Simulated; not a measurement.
# HfTi: one candidate of a structure search, part 2 of 2

The task: take a trial cell of HfTi to zero force and stress.

DFT PBE, scalar-relativistic, plane waves, PAW. Earlier steps stand in the parts before.

### 5 Full relaxation

The end of the coarse run is made exact in the group found at a tolerance of 0.06 Å and reduced to its primitive cell.

input.yaml reads:

```yaml
crystal:
  lattice:
    - [0.0, 2.7828971776, 2.7828971776]
    - [2.7828971776, 0.0, 2.7828971776]
    - [2.7828971776, 2.7828971776, 0.0]
  atoms:
    - { symbol: Hf, position: [0.5, 0.5, 0.5] }
    - { symbol: Ti, position: [0.0, 0.0, 0.0] }
basis:
  ecutwfc: 420
kpoints:
  mp_grid: { grid: [18, 18, 18] }
hamiltonian:
  xc: pbe
scf:
  occupations: { method: gaussian, width: 0.1 }
output:
  forces: true
  stress: true
  eigenvalues: true
relax:
  adjacent_minimum: "off"
  f_tol: 0.01
  max_steps: 80
  cell: { stress_tol: 0.05 }
```

Run with:

```console
$ dft run input.yaml --threads 1 --pin off --max-ram 2560MiB --backend cpu --events-out ev --progress --plain --runs-dir out
```

The log of the run (excerpt; [...] marks lines left out):

```text
Warning: RAYON_NUM_THREADS=1 ignored (pool sized by the plan → 1); use --threads N
[...]
Pseudopotentials: kind: paw
Pseudopotential: Hf, paw, valence charge 26, recommended cutoff 420 eV (normal), Hf.paw
Pseudopotential: Ti, paw, valence charge 12, recommended cutoff 420 eV (normal), Ti.paw
Functional definition: PBE
[...]
Crystal: 2 atoms, lattice volume = 43.104 Å³
Basis set: ecut = 420 eV, 869 PW (Γ), exchange–correlation on 54×54×54 points (8 copies of the dense FFT grid, shifted against one another)
Bands: 23, of which v1, the nominal top of the filled ones, is band 19 counted from 1 (18 counted from 0)
Symmetry: 48 space group operations
Space group: Fm-3m (ITA 225), of the structure as read, at distance tolerance 3.5e-5 Å
k-points: 195 of 5832
[...]
SCF iter   1: F=—  HF=-18219.092545 eV  |F-HF|=—  |Δ(HF+E_count)|=         —  Δρ=3.08e-3  dr2=3.78e-3  ethr=1.77e-3  ⟨swp⟩=3.3  Hψ=15469  notcnv=0
[...]
E sigma→0 (E₀):  -18219.081117 eV
Entropy (-TS):   -0.021979 eV (-10.990 meV/atom)
Fermi energy:    15.219697 eV
[...]
--- Forces (eV/Å), atoms counted from 1 ---
  atom   1  Hf     0.00000000     0.00000000    -0.00000000
  atom   2  Ti     0.00000000    -0.00000000     0.00000000
[...]
--- Stress (GPa, compression-positive) ---
        0.045950       0.000000       0.000000
       -0.000000       0.045950       0.000000
        0.000000       0.000000       0.045950
  P = ⅓ Tr σ = 0.0460 GPa (0.460 kbar)
--- Band table (eV; the first three rows and the last of 195) ---
[... band rows left out ...]
[...]
--- Relaxed structure (1 steps of the walk, 1 accepted, 1 SCFs on fresh bases) ---
  F+E_penalty+E_count = -18219.09210677 eV   max|allowed force component| = 2.557e-29 eV/Å   (the final SCF, on the basis selected at the relaxed cell)
  cell:  # Å, volume = 43.1044 Å³
    - [0.0, 2.7828971776, 2.7828971776]
    - [2.7828971776, 0.0, 2.7828971776]
    - [2.7828971776, 2.7828971776, 0.0]
  atoms:
    - { symbol: Hf, position: [0.5, 0.5, 0.5] }
    - { symbol: Ti, position: [0.0, 0.0, 0.0] }
```

Run time: 18 s. Hardware: 1 thread of Arm Neoverse V2, shared host; peak memory 0.46 GiB.

The steps of the relaxation:

| step | E - E(step 1) (eV/cell) | largest force component (eV/Å) | pressure (GPa) | volume (Å³) |
| --- | --- | --- | --- | --- |
| 1 | 0.0000 | 0.0000 | 0.05 | 43.10 |
| 2 | 0.0000 | 0.0000 | 0.05 | 43.10 |

Step 1 is the start. Step 2 repeats the geometry before it on a plane-wave basis chosen anew for that cell, so its energy need not be comparable with the rows above.

Lengths and angles in the start's conventional setting:

|  | before | after | change |
| --- | --- | --- | --- |
| a (Å) | 5.566 | 5.566 | 0.0 % |
| b (Å) | 5.566 | 5.566 | 0.0 % |
| c (Å) | 5.566 | 5.566 | 0.0 % |
| volume (Å³/atom) | 21.55 | 21.55 | 0.0 % |
| shortest distance (Å) | 2.783 | 2.783 | 0.0 % |
| space group (0.01 Å) | Fm-3m | Fm-3m | same |

The run keeps the 48 symmetry operations of the start, so it could not have lowered the symmetry.

### 6 Variant: ecutwfc 600 eV, xc r2scan, hubbard.sites [{species: Ti, l: d, u_eff: 5.0}], hubbard.double_counting fll

Changes to input.yaml since step 5:

```diff
@@ -9,3 +9,3 @@
 basis:
-  ecutwfc: 420
+  ecutwfc: "600 eV"
 kpoints:
@@ -13,3 +13,4 @@
 hamiltonian:
-  xc: pbe
+  xc: r2scan
+  hubbard: { sites: [{ species: Ti, l: d, u_eff: 5.0 }], double_counting: fll }
 scf:
@@ -18,8 +19,3 @@
   forces: true
+  eigenvalues: true
   stress: true
-  eigenvalues: true
-relax:
-  adjacent_minimum: "off"
-  f_tol: 0.01
-  max_steps: 80
-  cell: { stress_tol: 0.05 }
```

Run with:

```console
$ dft run input.yaml --threads 1 --pin off --max-ram 2560MiB --backend cpu --events-out ev --progress --plain --runs-dir out
```

The log of the run (excerpt; [...] marks lines left out):

```text
Warning: RAYON_NUM_THREADS=1 ignored (pool sized by the plan → 1); use --threads N
Hf: projections on atomic orbitals take those of the free atom [Kr 4d10] 4f14 5s2 5p6 5d2 6s2, of charge +0.00 (hamiltonian.pseudopotentials.projection_atoms); the dataset's partial waves leave at most 4.9e-5 of an orbital's norm unspanned inside its sphere
Ti: projections on atomic orbitals take those of the free atom [Ne] 3s2 3p6 3d2 4s2, of charge +0.00 (hamiltonian.pseudopotentials.projection_atoms); the dataset's partial waves leave at most 4.1e-7 of an orbital's norm unspanned inside its sphere
[...]
Pseudopotentials: kind: paw
Pseudopotential: Hf, paw, valence charge 26, recommended cutoff 500 eV (meta_gga), Hf.paw
Pseudopotential: Ti, paw, valence charge 12, recommended cutoff 500 eV (meta_gga), Ti.paw
Functional definition: r2SCAN
[...]
Crystal: 2 atoms, lattice volume = 43.104 Å³
[...]
k-points: 195 of 5832
[...]
SCF iter   1: F=—  HF=-18231.220808 eV  |F-HF|=—  |Δ(HF+E_count)|=         —  Δρ=9.73e-2  dr2=6.20e0  dr2_τ=1.54e-1  ethr=3.10e-3  ⟨swp⟩=3.2  Hψ=15384  notcnv=0
[...]
SCF iter  11: F=-18230.693746 eV  HF=-18230.693746 eV  |F-HF|=1.46e-8  |Δ(HF+E_count)|=   2.88e-7  Δρ=9.32e-6  dr2=3.20e-8  dr2_τ=1.49e-9  ethr=2.63e-10  ⟨swp⟩=3.3  Hψ=18548  notcnv=0
[...]
SCF converged after 11 iterations
Free energy (F): -18230.693746 eV
[...]
E sigma→0 (E₀):  -18230.686438 eV
Entropy (-TS):   -0.014615 eV (-7.307 meV/atom)
Fermi energy:    15.277095 eV
[...]
--- Forces (eV/Å), atoms counted from 1 ---
  atom   1  Hf     0.00000000    -0.00000000    -0.00000000
  atom   2  Ti    -0.00000000     0.00000000    -0.00000000
[...]
--- Stress (GPa, compression-positive) ---
        6.015499       0.000000       0.000000
        0.000000       6.015499      -0.000000
        0.000000       0.000000       6.015499
  P = ⅓ Tr σ = 6.0155 GPa (60.155 kbar)
--- Band table (eV; the first three rows and the last of 195) ---
[... band rows left out ...]
[...]
Occupation matrices written to <dir>
```

Wall time 42 s (1 thread of Arm Neoverse V2, shared host); peak memory 0.92 GiB.

| run | ending | energy change | pressure (GPa) | gap (eV) | force (eV/Å) | cycles | time |
| --- | --- | --- | --- | --- | --- | --- | --- |
| step 5 | converged | - | 0.0 | 0.00 | 0.00 | - | 18 s |
| variant | converged | not comparable | 6.0 | 0.00 | 0.00 | 11 | 42 s |

A change of functional puts the total energy on another scale; the pressure goes from 0.0 to 6.0 GPa. The cutoff and Hubbard U changed too.

### 7 Outcome

What follows sums up all 2 parts. Changes of volume or cell count from the first structure of part 1.

| quantity | value |
| --- | --- |
| symmetry at the end (tolerance 0.05 Å) | space group Fm-3m (No. 225) |
| conventional cell | a = 5.566 Å, b = 5.566 Å, c = 5.566 Å, α = 90.00°, β = 90.00°, γ = 90.00° |
| volume | 21.55 Å³/atom |
| energy over the elements | +0.97 eV/atom |
| gap on the mesh | none (metal) |

What this shows: The space group Fm-3m (No. 225) is kept, and the volume per atom grows by 21.7 % from the first guess. The formation energy is positive, so the separate elements lie lower. No finished test with a distortion of lower symmetry is shown, so the end may be a saddle point. The runs treat Hf without spin-orbit coupling. Other magnetic orders were not searched.
